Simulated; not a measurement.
# N on a two-dimensional sheet of GaAs of the honeycomb type: an adsorbate along a line and in height

A grid of calculations on N on a two-dimensional sheet of GaAs of the honeycomb type (2 atoms of substrate and one adsorbate in a 1 × 1 cell), to see where the energy is lowest and how it rises around there.

Program: an electronic-structure code. Level of theory: DFT PBE+D3(BJ), scalar-relativistic, plane waves, PAW. These are calculated values, not measurements.

2 further runs of the same task are left out: 2 set aside as unsound or not needed. Runs told in other sessions of the task aren't counted.

## (1) The starting structure

It takes space group P3m1 (No. 156, trigonal). The conventional cell has a = 4.024 Å, b = 4.024 Å, c = 28.000 Å, α = 90.00°, β = 90.00°, γ = 120.00°. Around Ga (site symmetry 3m) lie 3 As at 2.40 Å. As (site symmetry 3m) has 3 Ga at 2.40 Å in its first shell of neighbours.

Coordinates:

```
CELL_PARAMETERS angstrom
4.02415 0.00000 0.00000
-2.01208 3.48502 0.00000
0.00000 0.00000 28.00000
ATOMIC_POSITIONS crystal
Ga 0.33333 0.66667 0.51049
As 0.66667 0.33333 0.48951
```

This sheet was relaxed beforehand with the same method; its gap on the mesh is 1.23 eV.

## (2) The grid

Atoms count from 1 in the order of the input.

N is moved along a line over the surface and along the normal, above a rigid substrate.

- position of N3 along the first surface vector, from above Ga1: 6 values from 0.00 to 3.35 Å, periodic
- height of N3 above the plane of Ga1: 8 values from 0.47 to 3.69 Å

Nothing else is relaxed. Points are written as (first, second).

Of the runs on the grid, 7 are shown in the steps below; the others differ only in the two coordinates.

## (3) Grid point (1.34 Å, 1.28 Å)

The cell repeats along c, and a dipole correction in the vacuum removes the field between the copies.

Input file input.yaml:

```yaml
crystal:
  lattice:
    - [4.0241507487, 0.0, 0.0]
    - [-2.0120753743, 3.485016777, 0.0]
    - [0.0, 0.0, 17.5876032423]
  atoms:
    - { symbol: Ga, position: [0.3333333333, 0.6666666667, 0.2608430028] }
    - { symbol: As, position: [0.6666666667, 0.3333333333, 0.2274329222] }
    - { symbol: "N", position: [0.6666666667, 0.6666666667, 0.3336215379], spin: 3.0 }
basis:
  ecutwfc: 420
kpoints:
  mp_grid: { grid: [9, 9, 1] }
hamiltonian:
  xc: pbe
  pseudopotentials: { kind: paw, paw: { folder: soft_1 } }
  dispersion: d3bj
scf:
  occupations: { method: gaussian, width: 0.05 }
output:
  forces: true
  eigenvalues: true
  populations: true
magnetization:
  spin_polarized: true
efield:
  axis: 3
  dipole_correction: true
  ramp_width: 0.04
```

The run is started by

```
dft run input.yaml --threads 1 --pin off --max-ram 3072MiB --backend cpu --events-out ev --progress --plain --runs-dir out
```

Log (excerpt; [...] marks lines left out):

```text
Warning: RAYON_NUM_THREADS=1 ignored (pool sized by the plan → 1); use --threads N
[...]
Pseudopotentials: kind: paw
Pseudopotential: Ga, paw, valence charge 13, recommended cutoff 420 eV (normal), <dir>
Pseudopotential: As, paw, valence charge 15, recommended cutoff 420 eV (normal), <dir>
Pseudopotential: N, paw, valence charge 5, recommended cutoff 420 eV (normal), <dir>
Functional definition: PBE
[...]
Crystal: 3 atoms, lattice volume = 246.653 Å³
Basis set: ecut = 420 eV, 4883 PW (Γ), exchange–correlation on 54×54×240 points (8 copies of the dense FFT grid, shifted against one another)
Bands: 22, of which v1, the nominal top of the filled ones, is band 17 counted from 1 (16 counted from 0)
Symmetry: 1 space group operations
k-points: 41 of 81 (time reversal used)
[...]
Starting moments: Σ|m| = 3 μB on 1 of 3 sites
[...]
SCF iter   1: F=—  HF=-9019.526297 eV  |F-HF|=—  |Δ(HF+E_count)|=         —  Δρ=4.24e-2 (↑1.56e-2 ↓4.24e-2)  dr2=6.28e0  dr2_m=1.56e0  M=1.000 μB ∫|m|=1.584 μB  β_m=0.30  ethr=3.10e-3  p=-0.000 e·Å  D=-4.67e-6 V/Å  ΔV_dip=0.00 eV  dr2_dipole=6.52e-1  V_vac-E_F(+/−)=6.67/6.67 eV  ⟨swp⟩=6.9 [...]
spin=Collinear: LDOS preconditioning applied to the charge; magnetization (m = ρ↑ − ρ↓) channel mixes plain (no charge-response kernel on spin).
[...]
spin-set hold released at iteration 7 (site moments contracting): the magnetisation degrees of freedom join the quasi-Newton model from the next iteration; the mixer history was flushed
[...]
SCF iter  16: F=-9020.032040 eV  HF=-9020.032040 eV  |F-HF|=5.50e-9  |Δ(HF+E_count)|=   2.18e-8  Δρ=1.19e-6 (↑7.95e-7 ↓1.19e-6)  dr2=7.62e-9  dr2_m=1.61e-9  M=1.000 μB ∫|m|=1.090 μB  ethr=3.03e-10  p=-0.162 e·Å  D=-1.19e-1 V/Å  ΔV_dip=2.09 eV  dr2_dipole=9.31e-10  V_vac-E_F(+/−)=6.98/4.89 [...]
SCF converged after 16 iterations
Magnetization: 1.0000 μB (17.0000 up, 16.0000 down)
Absolute magnetization: 1.0915 μB (∫|ρ↑−ρ↓|, with the PAW one-centre terms)
Spin contamination: 0.0127 ħ² per cell (⟨S²⟩ above its minimum at these occupations)
Per-site moments (μB) at R_I (Å): [(0.009730027474466458, 0.7648188204088096), (0.03350962841038346, 0.9485035248679851), (0.6210920888781748, 0.7648188204088096)]
Free energy (F): -9020.032040 eV
[...]
E sigma→0 (E₀):  -9020.031593 eV
Entropy (-TS):   -0.000893 eV (-0.298 meV/atom)
Fermi energy:    -3.156099 eV
Dipole field:    D = -0.118749 V/Å  (p = -0.161866 e·Å, saw-weighted, corrected)
Work function:   Φ+ = 6.9789 eV   Φ− = 4.8903 eV
Levels:          The Fermi level and band energies are counted from a zero that moves with the ramp; work functions are not
[...]
--- Forces (eV/Å), atoms counted from 1 ---
  atom   1  Ga    -1.42769507     0.07638328     0.56980856
  atom   2  As     0.37889868     1.09594582     0.28652775
  atom   3  N      1.04879168    -1.17232032    -0.85631233
[...]
--- Band table (eV; the first three rows and the last of 82) ---
[... band rows left out ...]
[...]
--- Löwdin populations: 3 sites ---
  site symbol       q [e]    m [muB]
     0     Ga     12.6279    -0.0037
     1     As     14.8621     0.0652
     2      N      5.3908     0.9316
  spilling = 0.003614 (of n_electrons = 33.000000)
```

It took 64 s on 1 thread of Arm Neoverse V2, shared host; peak memory 0.64 GiB.

From the log: work function 6.98 eV (top face), 4.89 eV (bottom face); dipole along +c -0.162 e·Å per cell.

## (4) Point (1.34 Å, 2.09 Å)

input.yaml, as its differences from that of step 3:

```diff
@@ -8,3 +8,3 @@
     - { symbol: As, position: [0.6666666667, 0.3333333333, 0.2274329222] }
-    - { symbol: "N", position: [0.6666666667, 0.6666666667, 0.3336215379], spin: 3.0 }
+    - { symbol: "N", position: [0.6666666667, 0.6666666667, 0.3796767047], spin: 3.0 }
 basis:
```

The run is started by

```
dft run input.yaml --threads 1 --pin off --max-ram 3072MiB --backend cpu --events-out ev --progress --plain --runs-dir out
```

Log (excerpt; [...] marks lines left out):

```text
Warning: RAYON_NUM_THREADS=1 ignored (pool sized by the plan → 1); use --threads N
[...]
[... 5 set-up lines as earlier in the session ...]
[...]
Crystal: 3 atoms, lattice volume = 246.653 Å³
Basis set: ecut = 420 eV, 4883 PW (Γ), exchange–correlation on 54×54×240 points (8 copies of the dense FFT grid, shifted against one another)
Bands: 22, of which v1, the nominal top of the filled ones, is band 17 counted from 1 (16 counted from 0)
[... 1 set-up line as earlier in the session ...]
k-points: 41 of 81 (time reversal used)
[...]
Starting moments: Σ|m| = 3 μB on 1 of 3 sites
[...]
Per-site moments (μB) at R_I (Å): [(0.0009212888990302228, 0.9885558255471409), (0.09773437571077136, 0.9885558255471409), (2.136136305555028, 1.0244136587889925)]
Free energy (F): -9018.470815 eV
[...]
E sigma→0 (E₀):  -9018.469804 eV
Entropy (-TS):   -0.002022 eV (-0.674 meV/atom)
Fermi energy:    -2.906670 eV
Dipole field:    D = -0.062227 V/Å  (p = -0.084821 e·Å, saw-weighted, corrected)
Work function:   Φ+ = 6.3045 eV   Φ− = 5.2100 eV
Levels:          The Fermi level and band energies are counted from a zero that moves with the ramp; work functions are not
[...]
--- Forces (eV/Å), atoms counted from 1 ---
  atom   1  Ga     0.27531926     0.00653483     0.84105145
  atom   2  As     0.08994561    -0.07971128    -0.35272081
  atom   3  N     -0.36525015     0.07317275    -0.48831802
[...]
--- Band table (eV; the first three rows and the last of 82) ---
[... band rows left out ...]
[...]
--- Löwdin populations: 3 sites ---
  site symbol       q [e]    m [muB]
     0     Ga     12.7846    -0.0528
     1     As     15.0084     0.2277
     2      N      5.1283     2.5329
  spilling = 0.002385 (of n_electrons = 33.000000)
```

It took 63 s on 1 thread of Arm Neoverse V2, shared host; peak memory 0.64 GiB.

Read from this run: work function 6.30 eV (top face), 5.21 eV (bottom face); dipole along +c -0.085 e·Å per cell.

## (5) Point (1.34 Å, 2.99 Å)

input.yaml, as its differences from that of step 4:

```diff
@@ -8,3 +8,3 @@
     - { symbol: As, position: [0.6666666667, 0.3333333333, 0.2274329222] }
-    - { symbol: "N", position: [0.6666666667, 0.6666666667, 0.3796767047], spin: 3.0 }
+    - { symbol: "N", position: [0.6666666667, 0.6666666667, 0.4308491122], spin: 3.0 }
 basis:
```

The run is started by

```
dft run input.yaml --threads 1 --pin off --max-ram 3072MiB --backend cpu --events-out ev --progress --plain --runs-dir out
```

Log (excerpt; [...] marks lines left out):

```text
[...]
this state was not tested for a lower state beside it, because the mixer in use, unlike msr1, does not test its closes by its own steps (another_mixer; see scf.mixing.algorithm and scf.lower_state_search)
SCF converged after 13 iterations
Magnetization: 3.0000 μB (18.0000 up, 15.0000 down)
Absolute magnetization: 3.0328 μB (∫|ρ↑−ρ↓|, with the PAW one-centre terms)
Spin contamination: 0.0055 ħ² per cell (⟨S²⟩ above its minimum at these occupations)
Per-site moments (μB) at R_I (Å): [(-0.0014982834103487524, 0.9885558255471409), (0.04709927190621396, 0.9885558255471409), (2.7431969774659395, 1.3518053556752767)]
Free energy (F): -9018.239187 eV
[...]
E sigma→0 (E₀):  -9018.239187 eV
Fermi energy:    -2.461968 eV
Dipole field:    D = -0.008160 V/Å  (p = -0.011122 e·Å, saw-weighted, corrected)
Work function:   Φ+ = 5.3559 eV   Φ− = 5.2124 eV
Levels:          The Fermi level and band energies are counted from a zero that moves with the ramp; work functions are not
[...]
--- Forces (eV/Å), atoms counted from 1 ---
  atom   1  Ga     0.03067593     0.00626518     0.17984615
  atom   2  As     0.00675874    -0.01233880    -0.00168566
  atom   3  N     -0.03743545     0.00606932    -0.17812818
[...]
--- Band table (eV; the first three rows and the last of 82) ---
  k-point 0 ↑: bands = ["-37.3277", "-37.3269", "-37.3012", "-37.3006", "-37.2994", "-17.2407", "-17.1427", "-17.1407", "-17.0882", "-17.0829", "-17.0600", "-13.9528", "-5.9536", "-5.2383", "-5.2100", "-4.7536", "-2.9079", "-2.9033", "-1.5802", "1.2276", "2.2824", "2.2879"]
[...]
--- Löwdin populations: 3 sites ---
  site symbol       q [e]    m [muB]
     0     Ga     12.8321    -0.0344
     1     As     15.0759     0.1152
     2      N      5.0260     2.9188
  spilling = 0.001999 (of n_electrons = 33.000000)
```

It took 48 s on 1 thread of Arm Neoverse V2, shared host; peak memory 0.63 GiB.

This gives gap on the mesh 0.69 eV (a mesh can miss band crossings, so it may be none); dipole along +c -0.011 e·Å per cell.

## (6) Grid point (1.34 Å, 0.88 Å)

input.yaml, as its differences from that of step 5:

```diff
@@ -8,3 +8,3 @@
     - { symbol: As, position: [0.6666666667, 0.3333333333, 0.2274329222] }
-    - { symbol: "N", position: [0.6666666667, 0.6666666667, 0.4308491122], spin: 3.0 }
+    - { symbol: "N", position: [0.6666666667, 0.6666666667, 0.3108782457], spin: 3.0 }
 basis:
```

The run is started by

```
dft run input.yaml --threads 1 --pin off --max-ram 3072MiB --backend cpu --events-out ev --progress --plain --runs-dir out
```

Log (excerpt; [...] marks lines left out):

```text
Warning: RAYON_NUM_THREADS=1 ignored (pool sized by the plan → 1); use --threads N
[...]
[... 5 set-up lines as earlier in the session ...]
[...]
Crystal: 3 atoms, lattice volume = 246.653 Å³
Basis set: ecut = 420 eV, 4883 PW (Γ), exchange–correlation on 54×54×240 points (8 copies of the dense FFT grid, shifted against one another)
Bands: 22, of which v1, the nominal top of the filled ones, is band 17 counted from 1 (16 counted from 0)
[... 1 set-up line as earlier in the session ...]
k-points: 41 of 81 (time reversal used)
[...]
Starting moments: Σ|m| = 3 μB on 1 of 3 sites
[...]
WARN: the starting moments were not kept: the SCF closed with an absolute magnetisation of 7.0e-6 μB, where they sum to 3 μB in size (1 site). That is at most 0.1 of that sum. Measured as dr2_m measures the in/out step, that magnetisation stands 9.5e-12 eV from none, at or under the [...]
Spin contamination: 0.0000 ħ² per cell (⟨S²⟩ above its minimum at these occupations)
Per-site moments (μB) at R_I (Å): [(-1.2251507593092716e-7, 0.6617649342285302), (-7.883671145903379e-7, 0.8201563543500405), (-1.3375462783068693e-6, 0.6617649342285302)]
Free energy (F): -9019.721890 eV
[...]
E sigma→0 (E₀):  -9019.720878 eV
Entropy (-TS):   -0.002024 eV (-0.675 meV/atom)
Fermi energy:    -2.564361 eV
Dipole field:    D = -0.095661 V/Å  (p = -0.130395 e·Å, saw-weighted, corrected)
Work function:   Φ+ = 6.1560 eV   Φ− = 4.4736 eV
Levels:          The Fermi level and band energies are counted from a zero that moves with the ramp; work functions are not
[...]
--- Forces (eV/Å), atoms counted from 1 ---
  atom   1  Ga    -8.19756205    -0.10999938    -3.17874672
  atom   2  As     0.96570270     1.05058874    -0.10930741
  atom   3  N      7.23186006    -0.94058893     3.28803843
[...]
--- Band table (eV; the first three rows and the last of 82) ---
[... band rows left out ...]
[...]
--- Löwdin populations: 3 sites ---
  site symbol       q [e]    m [muB]
     0     Ga     12.5412     0.0000
     1     As     14.7263    -0.0000
     2      N      5.5802    -0.0000
  spilling = 0.004617 (of n_electrons = 33.000000)
```

Wall time 81 s (1 thread of Arm Neoverse V2, shared host); peak memory 0.64 GiB.

This gives work function 6.16 eV (top face), 4.47 eV (bottom face); dipole along +c -0.130 e·Å per cell.

(Continued in part 2 of 2.)
